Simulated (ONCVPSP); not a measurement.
# Co: generating and testing an ONCV potential

Task: generate the file, and judge it by its errors in other configurations, its logarithmic derivatives, its ghosts and its cutoff.

Program: ONCVPSP 4.0.1.1 (patched build). Reference atom: PBE, scalar-relativistic, spherical and spin-unpolarised. All values are calculated.

### Step 1. The atom and the settings

Typed settings, in words:

| Item | Value |
| --- | --- |
| element | cobalt (Co, Z = 27) |
| type | optimised norm-conserving Vanderbilt (ONCV) |
| frozen core | [Ne] |
| valence charge | 17 |
| reference configuration | 3s2 3p6 3d7 4s2 |
| partial waves | 3s+4s: rc 1.40 bohr, ncon 5, nbas 8, qcut 10 1/bohr, 2 projectors; 3p: rc 1.05 bohr, ncon 3, nbas 7, qcut 18.9 1/bohr, 2 projectors, debl 3.6 Ha; 3d: rc 1.60 bohr, ncon 4, nbas 8, qcut 14.4 1/bohr, 2 projectors, debl 2.4 Ha |
| local potential | polynomial inside 1.00 bohr (lpopt 5, dvloc0 0 Ha) |
| core correction | not asked for |

The outer shells as boxes (Hund's rule for the drawing; the calculation is spin-unpolarised):

```
[Ne] core
3s [↑↓]
3p [↑↓][↑↓][↑↓]
3d [↑↓][↑↓][↑ ][↑ ][↑ ]
4s [↑↓]
```

### Step 2. The generation run

Co.dat

```
# ATOM AND REFERENCE CONFIGURATION
# atsym  z   nc   nv     iexc    psfile
  Co 27.00    3    4        4      upf
#
#   n    l    f
    1    0    2.00
    2    0    2.00
    2    1    6.00
    3    0    2.00
    3    1    6.00
    3    2    7.00
    4    0    2.00
#
# PSEUDOPOTENTIAL AND OPTIMIZATION
# lmax
    2
#
#   l,   rc,      ep,       ncon, nbas, qcut
    0    1.40    0.00    5    8   10.00
    1    1.05    0.00    3    7   18.90
    2    1.60    0.00    4    8   14.40
#
# LOCAL POTENTIAL
# lloc, lpopt,  rc(5),   dvloc0
    4    5    1.00    0.00
#
# VANDERBILT-KLEINMAN-BYLANDER PROJECTORs
# l, nproj, debl
    0    2    2.00
    1    2    3.60
    2    2    2.40
#
# MODEL CORE CHARGE
# icmod, fcfact, rcfact
    0    0.00    0.00
#
# LOG DERIVATIVE ANALYSIS
# epsh1, epsh2, depsh
   -5.00    5.00    0.04
#
# OUTPUT GRID
# rlmax, drl
    6.00    0.01
#
# TEST CONFIGURATIONS
# ncnf
    4
# nvcnf
#   n    l    f
    4
    3    0    2.00
    3    1    6.00
    3    2    7.00
    4    0    1.00
#
    4
    3    0    2.00
    3    1    6.00
    3    2    7.00
    4    0    0.00
#
    4
    3    0    2.00
    3    1    6.00
    3    2    6.00
    4    0    0.00
#
    4
    3    0    2.00
    3    1    6.00
    3    2    7.50
    4    0    1.50
#
```

Launch:

```
$ oncvpsp.x < Co.dat > Co.out
```

What the program wrote to Co.out (without the consistency checks and plot data):

```text
ONCVPSP  (Optimized Norm-Conservinng Vanderbilt PSeudopotential)
scalar-relativistic version 4.0.1.1, modified

#   n    l    f        energy (Ha)
    1    0    2.00    -2.7904129E+02
    2    0    2.00    -3.3037771E+01
    2    1    6.00    -2.8294827E+01
    3    0    2.00    -3.7633027E+00
    3    1    6.00    -2.4121014E+00
    3    2    7.00    -3.0149814E-01
    4    0    2.00    -2.0102196E-01

Reference configufation results
  iterations    28
  all-electron total energy (Ha)   -1.39314596D+03

Begin loop to  construct optimized pseudo wave functions
and semi-local pseudopoentials for all angular momenta

Calculating optimized projector #   1

 for l=   0

    Fraction of norm inside rc  0.967258
    Optimizing pswf for qcut=  10.01 a_B^-1,  ecut=  50.12 Ha
    Residual kinetic energy error=  3.71D-06 Ha

    Energy error per electron        Cutoff
         Ha          eV             Ha
         0.01000     0.27211       26.00
         0.00100     0.02721       35.35
         0.00010     0.00272       42.05
         0.00001     0.00027       47.68

Calculating optimized projector #   2

 for l=   0

    Fraction of norm inside rc  0.052276
    Optimizing pswf for qcut=  10.01 a_B^-1,  ecut=  50.12 Ha
    Residual kinetic energy error=  1.86D-06 Ha

    Energy error per electron        Cutoff
         Ha          eV             Ha
         0.01000     0.27211        8.85
         0.00100     0.02721       29.40
         0.00010     0.00272       38.70
         0.00001     0.00027       45.65

   Wellstate for l =  1  n =  5
     eigenvalue =   1.1879
     asymptotic potential =   1.6879
     half-point radius =  3.8878

Calculating optimized projector #   1

 for l=   1

    Fraction of norm inside rc  0.789095
    Optimizing pswf for qcut=  18.92 a_B^-1,  ecut= 178.94 Ha
    Residual kinetic energy error=  6.03D-10 Ha

    Energy error per electron        Cutoff
         Ha          eV             Ha
         0.01000     0.27211       52.13
         0.00100     0.02721       80.67
         0.00010     0.00272      100.29
         0.00001     0.00027      115.84

Calculating optimized projector #   2

 for l=   1

    Fraction of norm inside rc  0.033144
    Optimizing pswf for qcut=  18.92 a_B^-1,  ecut= 178.94 Ha
    Residual kinetic energy error=  1.33D-10 Ha

    Energy error per electron        Cutoff
         Ha          eV             Ha
         0.01000     0.27211       21.55
         0.00100     0.02721       53.92
         0.00010     0.00272       82.91
         0.00001     0.00027      102.59

   Wellstate for l =  2  n =  5
     eigenvalue =   2.0985
     asymptotic potential =   2.5985
     half-point radius =  3.4833

Calculating optimized projector #   1

 for l=   2

    Fraction of norm inside rc  0.839304
    Optimizing pswf for qcut=  14.40 a_B^-1,  ecut= 103.72 Ha
    Residual kinetic energy error=  9.77D-08 Ha

    Energy error per electron        Cutoff
         Ha          eV             Ha
         0.01000     0.27211       48.33
         0.00100     0.02721       58.96
         0.00010     0.00272       68.09
         0.00001     0.00027       76.05

Calculating optimized projector #   2

 for l=   2

    Fraction of norm inside rc  0.127006
    Optimizing pswf for qcut=  14.40 a_B^-1,  ecut= 103.72 Ha
    Residual kinetic energy error=  6.27D-10 Ha

    Energy error per electron        Cutoff
         Ha          eV             Ha
         0.01000     0.27211       46.20
         0.00100     0.02721       58.38
         0.00010     0.00272       68.68
         0.00001     0.00027       77.60

Construct Vanderbilt / Kleinmman-Bylander projectors

B matrix Hermiticity error, ll=   0
   1   2    3.5144E-04

  Orthonormal projector coefficients  1.2336E+01  1.8348E+00

B matrix Hermiticity error, ll=   1
   1   2   -3.8437E-04

  Orthonormal projector coefficients  6.1837E+00 -5.4372E-01

B matrix Hermiticity error, ll=   2
   1   2   -2.0899E-04

  Orthonormal projector coefficients -8.1797E+00 -2.0942E+00

Pseudoatom total energy -143.717483

Diagnostic tests using Vanderbilt-Kleinman-Bylander pseudopotentials
  1 or more projectors used as specified by nproj input data

   l    rcore       rmatch      e in        delta e   norm test  slope test

   0   1.4015675   1.4441222  -3.7633027   0.0000076   1.0001978   1.0001773
   0   1.4015675   1.4441222  -0.2010220   0.0000040   1.0000347   1.0000259

   1   1.0517462   1.0836795  -2.4121014  -0.0000314   1.0001747   1.0002027
   1   1.0517462   1.0836795   1.1878986   0.0000037   1.0004477   1.0004477

   2   1.6083020   1.6571335  -0.3014981  -0.0000021   1.0000951   1.0001039
   2   1.6083020   1.6571335   2.0985019   0.0000424   1.0001414   1.0001414

 Testing for bound ghosts
   n   l    E NL Schr. Eq   E Basis Diag.   E Cutoff

   1   0       -3.763295       -3.763294    134.67
   2   0       -0.201018       -0.100298    134.67

   2   1       -2.412133       -2.411741    201.35

   3   2       -0.301500       -0.300341    133.35

 Testing for highly-localized positive-energy ghosts
       l    <radius>/rc     E Basis Diag.   E Cutoff

Test configuration 0

   n   l     f        eae           eps        diff
   1   0  2.0000 -279.04129361
   2   0  2.0000  -33.03777093
   2   1  6.0000  -28.29482653
   3   0  2.0000   -3.76330270   -3.76329509    7.61D-06
   3   1  6.0000   -2.41210144   -2.41213285   -3.14D-05
   3   2  7.0000   -0.30149814   -0.30150023   -2.08D-06
   4   0  2.0000   -0.20102196   -0.20101801    3.95D-06

    Total energies and differences
      AE_ref= -1.39314596D+03  AE_tst= -1.39314596D+03  dif=  0.00D+00
      PS_ref= -1.43717483D+02  PS_tst= -1.43717483D+02  dif= -2.30D-12
      PSP excitation error=  2.30D-12

Test configuration 1

   n   l     f        eae           eps        diff
   1   0  2.0000 -279.36759378
   2   0  2.0000  -33.35691557
   2   1  6.0000  -28.61456758
   3   0  2.0000   -4.08745788   -4.08731833    1.40D-04
   3   1  6.0000   -2.73676600   -2.73674935    1.66D-05
   3   2  7.0000   -0.62324404   -0.62355164   -3.08D-04
   4   0  1.0000   -0.46903058   -0.46892944    1.01D-04

    Total energies and differences
      AE_ref= -1.39314596D+03  AE_tst= -1.39281409D+03  dif=  3.32D-01
      PS_ref= -1.43717483D+02  PS_tst= -1.43385627D+02  dif=  3.32D-01
      PSP excitation error=  1.17D-05

Test configuration 2

   n   l     f        eae           eps        diff
   1   0  2.0000 -279.74961545
   2   0  2.0000  -33.72818336
   2   1  6.0000  -28.98672406
   3   0  2.0000   -4.46431717   -4.46411606    2.01D-04
   3   1  6.0000   -3.11384592   -3.11387089   -2.50D-05
   3   2  7.0000   -0.99457889   -0.99537771   -7.99D-04

    Total energies and differences
      AE_ref= -1.39314596D+03  AE_tst= -1.39219723D+03  dif=  9.49D-01
      PS_ref= -1.43717483D+02  PS_tst= -1.42768898D+02  dif=  9.49D-01
      PSP excitation error=  1.39D-04

Test configuration 3

   n   l     f        eae           eps        diff
   1   0  2.0000 -280.48161099
   2   0  2.0000  -34.48219464
   2   1  6.0000  -29.73874515
   3   0  2.0000   -5.17238321   -5.17324284   -8.60D-04
   3   1  6.0000   -3.81319088   -3.81346317   -2.72D-04
   3   2  6.0000   -1.65982375   -1.65793167    1.89D-03

    Total energies and differences
      AE_ref= -1.39314596D+03  AE_tst= -1.39087905D+03  dif=  2.27D+00
      PS_ref= -1.43717483D+02  PS_tst= -1.41450810D+02  dif=  2.27D+00
      PSP excitation error=  2.37D-04

Test configuration 4

   n   l     f        eae           eps        diff
   1   0  2.0000 -278.94652011
   2   0  2.0000  -32.93115435
   2   1  6.0000  -28.18933915
   3   0  2.0000   -3.66790455   -3.66746398    4.41D-04
   3   1  6.0000   -2.31946675   -2.31914162    3.25D-04
   3   2  7.5000   -0.22212581   -0.22247591   -3.50D-04
   4   0  1.5000   -0.17973602   -0.17957786    1.58D-04

    Total energies and differences
      AE_ref= -1.39314596D+03  AE_tst= -1.39318126D+03  dif= -3.53D-02
      PS_ref= -1.43717483D+02  PS_tst= -1.43752915D+02  dif= -3.54D-02
      PSP excitation error=  1.32D-04
```

Wall time 4.8 s (1 thread of Neoverse-N1, shared host).

Partial waves on a coarse radial grid (AE all-electron, PS pseudo):

| r (bohr) | 3s AE | 3s PS |
| --- | --- | --- |
| 0.080 | -0.0813 | 0.1803 |
| 0.160 | -0.6616 | 0.3625 |
| 0.240 | -0.4765 | 0.5453 |
| 0.320 | 0.0481 | 0.7231 |
| 0.400 | 0.5705 | 0.8860 |
| 0.480 | 0.9548 | 1.0217 |
| 0.560 | 1.1779 | 1.1185 |
| 0.640 | 1.2651 | 1.1685 |
| 0.720 | 1.2551 | 1.1696 |
| 0.800 | 1.1836 | 1.1260 |
| 0.880 | 1.0780 | 1.0468 |
| 0.960 | 0.9579 | 0.9444 |
| 1.040 | 0.8358 | 0.8313 |
| 1.120 | 0.7192 | 0.7182 |
| 1.200 | 0.6124 | 0.6122 |
| 1.280 | 0.5169 | 0.5168 |
| 1.360 | 0.4335 | 0.4334 |
| 1.440 | 0.3615 | 0.3615 |
| 1.520 | 0.3002 | 0.3001 |
| 1.600 | 0.2483 | 0.2482 |
| 1.680 | 0.2047 | 0.2047 |
| 1.760 | 0.1683 | 0.1683 |
| 1.840 | 0.1382 | 0.1381 |
| 1.920 | 0.1132 | 0.1131 |
| 2.000 | 0.0925 | 0.0925 |
| 2.080 | 0.0755 | 0.0755 |

### Step 3. The configuration tests of the same run

Excitation and ionisation energies from 3s2 3p6 3d7 4s2, with the error of the potential.

| valence configuration | charge | ΔE all-electron (eV) | error AE − PS (meV) |
| --- | --- | --- | --- |
| 3s2 3p6 3d7 4s1 | +1 | 9.031 | +0.3 |
| 3s2 3p6 3d7 4s0 | +2 | 25.816 | +3.8 |
| 3s2 3p6 3d6 4s0 | +3 | 61.686 | +6.4 |
| 3s2 3p6 3d7.5 4s1.5 | 0 | -0.961 | +3.6 |

### Step 4. Does it scatter like the atom?

Taken from the files of the generation run. The phase is arctan(r·R′/R) of the radial function R, unwrapped, with energies in Ha. A pole is an energy at which the radial function vanishes at the test radius. The pseudo phase is shifted by a multiple of π to meet the all-electron one at the reference energy. Levels narrower than the energy grid can be missing from the poles. The last column is the largest difference on the grid between −0.5 and +0.5 Ha.

```tsv
channel	radius (bohr)	reference (Ha)	poles AE	poles PS	window around the reference with phases within 0.05 rad (Ha)	largest difference near zero (rad)
s	1.42	-0.20	-3.40	-3.40	the whole range	0.000
p	1.06	-2.41	-0.20	-0.20	the whole range	0.000
d	1.63	-0.30	0.11	0.11	the whole range	0.000
```

Phases (rad) along the scan:

| E (Ha) | d AE | d PS | s AE | s PS |
| --- | --- | --- | --- | --- |
| -4.96 | 1.331 | 1.332 | 0.997 | 0.997 |
| -4.48 | 1.316 | 1.316 | 0.556 | 0.556 |
| -4.00 | 1.297 | 1.297 | -0.966 | -0.966 |
| -3.52 | 1.273 | 1.273 | -1.514 | -1.514 |
| -3.04 | 1.242 | 1.242 | -1.677 | -1.677 |
| -2.56 | 1.199 | 1.199 | -1.768 | -1.768 |
| -2.08 | 1.135 | 1.135 | -1.838 | -1.838 |
| -1.60 | 1.020 | 1.021 | -1.908 | -1.908 |
| -1.12 | 0.748 | 0.749 | -1.989 | -1.989 |
| -0.64 | -0.276 | -0.276 | -2.094 | -2.094 |
| -0.16 | -1.356 | -1.356 | -2.244 | -2.244 |
| 0.32 | -1.678 | -1.678 | -2.481 | -2.481 |
| 0.80 | -1.873 | -1.873 | -2.858 | -2.858 |
| 1.28 | -2.100 | -2.100 | -3.357 | -3.357 |
| 1.76 | -2.503 | -2.503 | -3.796 | -3.797 |
| 2.24 | -3.262 | -3.262 | -4.082 | -4.083 |
| 2.72 | -3.934 | -3.933 | -4.258 | -4.258 |
| 3.20 | -4.254 | -4.253 | -4.372 | -4.372 |
| 3.68 | -4.415 | -4.414 | -4.451 | -4.452 |
| 4.16 | -4.511 | -4.510 | -4.509 | -4.510 |
| 4.64 | -4.576 | -4.575 | -4.553 | -4.554 |

### Step 5. Convergence and ghost test

Read off the output, the cutoffs (Ha) at which the residual kinetic energy of the hardest occupied pseudo-wave falls to 1 and 0.1 mHa per electron: 81 Ha and 100 Ha.

The program's own ghost test: no bound ghost flagged; no localised positive-energy state flagged.

Cutoff (Ha) at which the first wave of each channel reaches a given error (Ha per electron):

| error | s | p | d |
| --- | --- | --- | --- |
| 1.0e-02 | 26.0 | 52.1 | 48.3 |
| 3.2e-03 | 31.1 | 68.4 | 53.9 |
| 1.0e-03 | 35.3 | 80.7 | 59.0 |
| 3.2e-04 | 38.9 | 91.6 | 63.8 |
| 1.0e-04 | 42.1 | 100.3 | 68.1 |
| 3.2e-05 | 44.8 | 108.8 | 72.3 |
| 1.0e-05 | 47.7 | 115.8 | 76.0 |

### Step 6. What came out

```
                                                quantity                          value
  cutoffs for 1 and 0.1 mHa per electron, occupied waves               81 Ha and 100 Ha
                                            bound ghosts                     none found
                                          GHOST(+) flags             none at low energy
                            largest test error (AE − PS)  +6.4 meV, for 3s2 3p6 3d6 4s0
largest phase difference near zero energy, channels read                      0.000 rad
```

**Reading.** By total energies transferability is good: the largest error is 6.4 meV on 61.7 eV, for 3s2 3p6 3d6 4s0. By its cutoff, 81 Ha for the looser tolerance, it is very hard. At the looser tolerance the 3p wave is the slowest; 3d needs 59 Ha. It is free of bound ghosts as far as tested. Near zero energy the phases of the channels with partial waves agree within 0.001 rad.
